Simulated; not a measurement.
This script drives the program through its Python package.

The script, `md_ch3alo2.py`:
```python
# -*- coding: utf-8 -*-
import dft as az
import numpy as np

GEOMETRY = """
O    -1.14540   -1.98170    0.71090
C    -0.72410   -1.18990   -0.13890
Al    0.40150    0.30580    0.40450
O     1.21800    1.44350   -0.84540
H    -0.93380   -1.34970   -1.20710
H     0.74960    0.55120    1.96520
H     0.49550    2.15280   -0.93490
"""

geometry = az.Crystal.molecule()
for line in GEOMETRY.strip().splitlines():
    symbol, *xyz = line.split()
    geometry = geometry.atom(symbol, [float(v) for v in xyz])

setup = geometry.calculation().basis(gaussian="def2-SVP").functional("blyp")
symbols = [site.symbol for site in geometry.cartesian_sites]
start = np.array([site.position_ang for site in geometry.cartesian_sites], dtype=float)
r = setup.relax(force_tolerance=0.02).run().report
end = np.array(r["positions_ang"])
minimum = az.Crystal.molecule()
for symbol, place in zip(symbols, end):
    minimum = minimum.atom(symbol, place.tolist())

setup = (
    minimum.calculation()
    .basis(gaussian="def2-SVP")
    .functional("blyp")
    .md("nve", timestep=0.5, steps=40, temperature=200, initial_velocities="maxwell_boltzmann", seed=60)
)
frames = []
result = setup.session().plan().execute(on_event=lambda e: frames.append(e["data"]) if e["event"] == "md_step" else None)
print("t (fs)   E_pot (eV)      E_kin (eV)   T (K)   d(0-1) (A)")
for f in frames[::2]:
    xyz = np.array(f["positions_ang"])
    print(f"{f['time_fs']:6.2f} {f['lagrangian_ev']:14.5f} {f['e_kin_ev']:10.5f} {f['temperature_k']:8.1f} {np.linalg.norm(xyz[0] - xyz[1]):9.4f}")
kept = np.array([f["conserved_ev"] for f in frames])
print(f"conserved energy moves by at most {1000 * np.ptp(kept):.3f} meV")
```

It is started by `python md_ch3alo2.py`. Estimate its wall time and peak memory on 1 thread of Intel(R) Xeon(R) Platinum 8375C CPU @ 2.90GHz (Ice Lake), on a shared host.

It took about 86 s, with a peak of 0.22 GiB, for 2 runs of the engine.

```console
$ python md_ch3alo2.py
t (fs)   E_pot (eV)      E_kin (eV)   T (K)   d(0-1) (A)
  0.00   -11770.14323    0.12926    200.0    1.2285
  1.00   -11770.13909    0.12515    193.6    1.2230
  2.00   -11770.12827    0.11439    177.0    1.2181
  3.00   -11770.11449    0.10067    155.8    1.2142
  4.00   -11770.10183    0.08806    136.3    1.2117
  5.00   -11770.09346    0.07971    123.3    1.2110
  6.00   -11770.09062    0.07685    118.9    1.2119
  7.00   -11770.09204    0.07821    121.0    1.2145
  8.00   -11770.09445    0.08056    124.7    1.2184
  9.00   -11770.09415    0.08023    124.1    1.2233
 10.00   -11770.08877    0.07485    115.8    1.2285
 11.00   -11770.07824    0.06436     99.6    1.2337
 12.00   -11770.06490    0.05108     79.0    1.2383
 13.00   -11770.05272    0.03896     60.3    1.2419
 14.00   -11770.04559    0.03186     49.3    1.2443
 15.00   -11770.04535    0.03160     48.9    1.2451
 16.00   -11770.05072    0.03691     57.1    1.2445
 17.00   -11770.05832    0.04447     68.8    1.2423
 18.00   -11770.06487    0.05099     78.9    1.2389
 19.00   -11770.06878    0.05491     85.0    1.2344
 20.00   -11770.07033    0.05648     87.4    1.2293
conserved energy moves by at most 0.243 meV
```

Caveats:
- Total energies depend on the basis set; only differences at equal settings carry meaning.
- The trajectory is only some femtoseconds long, so its temperature is not equilibrated; where the script doesn't relax first, it starts from a rough generated geometry.
- The temperature counts the internal degrees of freedom alone.

(Lines on the test bed's own set-up are left out of the output.)
